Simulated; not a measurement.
# B2H7NSn: atomisation energy

How much energy holds B2H7NSn together? Wanted for B2H7NSn: an atomisation energy.

Computed with an electronic-structure code through its Python package. Level of theory: r2SCAN0/def2-SVP.

## Step 1: The system

Bond lengths: B1–N2 1.512 Å, N2–B3 1.516 Å, B3–Sn4 2.259 Å, B1–H5 1.135 Å, B1–H6 1.256 Å, N2–H7 1.015 Å, B3–H8 1.175 Å, Sn4–H9 1.694 Å, Sn4–H10 1.708 Å, Sn4–H11 1.827 Å. Angles (14 of 15 angles, heavy atoms first): B1–N2–B3 106.6°, N2–B3–Sn4 119.1°, B1–N2–H7 109.5°, B3–N2–H7 105.7°, N2–B1–H5 125.0°, N2–B1–H6 117.5°, N2–B3–H8 122.3°, Sn4–B3–H8 118.4°, B3–Sn4–H9 109.7°, B3–Sn4–H10 111.4°, B3–Sn4–H11 105.7°, H5–B1–H6 117.5°, H9–Sn4–H10 113.1°, H9–Sn4–H11 108.1°.

b2h7nsn.xyz, read by the script:

```xyz
11

B    -0.08070    2.15940   -0.01730
N    -0.87580    0.91640    0.31090
B    -0.33310   -0.18960   -0.57240
Sn    0.67560   -1.96810    0.38810
H     1.01340    2.31890    0.24040
H    -0.67580    3.08670   -0.62070
H    -1.84110    1.04710    0.02560
H    -0.32650   -0.11000   -1.74500
H     1.14700   -3.07040   -0.80820
H     1.96620   -1.48340    1.39720
H    -0.60390   -2.76410    1.42200
```

## Step 2: The code

tae_b2h7nsn.py

```python
"""Energy to split B2H7NSn into its atoms."""

from collections import Counter

import dft as az


def energy(molecule, charge=0, unpaired=0):
    calc = (
        molecule.calculation()
        .basis(gaussian="def2-SVP")
        .functional("r2scan0")
    )
    if charge:
        calc = calc.charge(charge)
    if unpaired:
        calc = calc.spin("collinear", total=unpaired)
    report = calc.run(threads=1).report
    if report["published_state_doubts"]:
        print("  doubts:", report["published_state_doubts"])
    return report["free_energy_ev"]


def main() -> None:
    system = az.Crystal.molecule_from_extxyz("b2h7nsn.xyz")

    # unpaired electrons of the ground-state atoms
    unpaired = {"B": 1, "N": 3, "Sn": 2, "H": 1}
    counts = Counter(site.symbol for site in system.cartesian_sites)
    atom_energy = {s: energy(az.Crystal.molecule().atom(s, (0, 0, 0)), 0, unpaired[s]) for s in counts}
    whole = energy(system, 0, 0)
    for s, e in atom_energy.items():
        print(f"{s:2s} x{counts[s]}  {e:14.5f} eV")
    print(f"B2H7NSn: {whole:.5f} eV")
    split = sum(counts[s] * e for s, e in atom_energy.items()) - whole
    print(f"atomisation energy (no zero-point term): {split:.3f} eV, {split / sum(counts.values()):.3f} eV an atom")


if __name__ == "__main__":
    main()
```

## Step 3: Running it

Command:

```sh
$ python tae_b2h7nsn.py
```

Log:

```text
B  x2      -669.63914 eV
N  x1     -1483.45547 eV
Sn x1     -5831.43271 eV
H  x7       -13.58464 eV
B2H7NSn: -8783.66945 eV
atomisation energy (no zero-point term): 34.410 eV, 3.128 eV an atom
```

Wall time 3.6 s (1 thread of AMD EPYC 9R45 (Zen 5), shared host); peak memory 0.28 GiB.

## Step 4: What each run gave

From the records of these 5 runs:

```tsv
run	system	unpaired or total moment	energy (eV)	<S²>	SCF cycles	CPU time (s)
1	B	1	-669.6391	0.75	22	0.26
2	N	3	-1483.4555	3.75	10	0.19
3	Sn	2	-5831.4327	2.01	12	0.41
4	H	1	-13.5846	0.75	6	0.12
5	B2H7NSn	not set	-8783.6694	0.00	18	2.2
```

Totals carry meaning only in balanced differences at one level of theory.

## Step 5: Summary of results

| quantity | value |
| --- | --- |
| atomisation energy, no zero point | 34.410 eV |
| runs compared | 5 |

**Reading.** Zero-point motion and spin-orbit terms of the atoms are left out, and both would lower it. 34.410 eV from the electronic energies, without the zero-point term. Notes:
- The geometry is a force-field or estimated start, not a minimum of this method, and the basis set is short of its limit. All parts are taken at fixed geometry, without zero-point energy.
- def2 sets replace the cores of elements past krypton by effective core potentials.
- The spin-orbit lowering of heavy atoms is left out.
